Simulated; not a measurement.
# ReS: magnetic order and moments

The task here is to estimate one member of a computed series from the others.

Computed with an electronic-structure code (DFT PBE, scalar-relativistic, plane waves, PAW, unless a step's input says otherwise).

2 further runs of the same task are left out: 2 that didn't finish.

### The structure to begin with

It takes space group Fm-3m (No. 225, cubic). The conventional cell has a = 4.734 Å, b = 4.734 Å, c = 4.734 Å, α = 90.00°, β = 90.00°, γ = 90.00°. Re (site symmetry m-3m) is surrounded by 6 S at 2.37 Å. Around S (site symmetry m-3m) lie 6 Re at 2.37 Å.

Coordinates:

```
CELL_PARAMETERS angstrom
0.00000 2.36696 2.36696
2.36696 0.00000 2.36696
2.36696 2.36696 0.00000
ATOMIC_POSITIONS crystal
Re 0.00000 0.00000 0.00000
S 0.50000 0.50000 0.50000
```

This is a hypothetical structure, made by putting the elements on a prototype's sites.

Set-up of the first run:

(A quick probe on a coarse mesh, which set the mesh and smearing, is not shown.)

Input file input.yaml:

```yaml
crystal:
  lattice:
    - [0.0, 2.3669614094, 2.3669614094]
    - [2.3669614094, 0.0, 2.3669614094]
    - [2.3669614094, 2.3669614094, 0.0]
  atoms:
    - { symbol: Re, position: [0.0, 0.0, 0.0] }
    - { symbol: S, position: [0.5, 0.5, 0.5] }
basis:
  ecutwfc: 420
kpoints:
  mp_grid: { grid: [8, 8, 8] }
hamiltonian:
  xc: pbe
scf:
  occupations: { method: gaussian, width: 0.1 }
output:
  forces: true
  stress: true
  eigenvalues: true
relax:
  adjacent_minimum: "off"
  f_tol: 0.05
  max_steps: 80
  cell: { stress_tol: 0.5 }
```

Run with:

```sh
dft run input.yaml --threads 1 --pin off --max-ram 2560MiB --backend cpu --events-out ev --progress --plain --runs-dir out
```

Among the steps run: Coarse relaxation; The relaxation; Magnetic start: large parallel starting moments; Magnetic start: antiferromagnetic, doubled cell, propagation vector (0, 0, 1/2); Start: antiferromagnetic, doubled cell, propagation vector (0, 1/2, 1/2).

One of the session's tables, all rows but one given; the rest of the session is left out.

```
                                                            start  energy above the lowest (meV/atom)  pressure (GPa)
                                  large parallel starting moments                                0.00             1.3
  antiferromagnetic, doubled cell, propagation vector (0, 0, 1/2)                                   ?               ?
antiferromagnetic, doubled cell, propagation vector (0, 1/2, 1/2)                                2.91             0.0
                                                          no spin                                2.92             0.0
```

**Question.** Estimate the row for antiferromagnetic, doubled cell, propagation vector (0, 0, 1/2).

**Answer.** energy above the lowest (meV/atom): 2.26; pressure (GPa): 0.9. In the column «energy above the lowest (meV/atom)» it lies between large parallel starting moments (0.00) and antiferromagnetic, doubled cell, propagation vector (0, 1/2, 1/2) (2.91).

Caveats from the session: Spin-orbit coupling is left out for Re. Warnings in the runs' records: seeded moment not kept.

Wall times, where recorded: PBE cell relaxation (2 runs, 2 atoms), 5 to 17 s each; PBE single point (4 runs, 2 to 4 atoms), 3.8 to 60 s each. They ran on one thread of Intel Xeon at 2.5 GHz (Skylake/Cascade Lake). Each time covers all that its run computed. The hosts were shared, and the program was a development build.
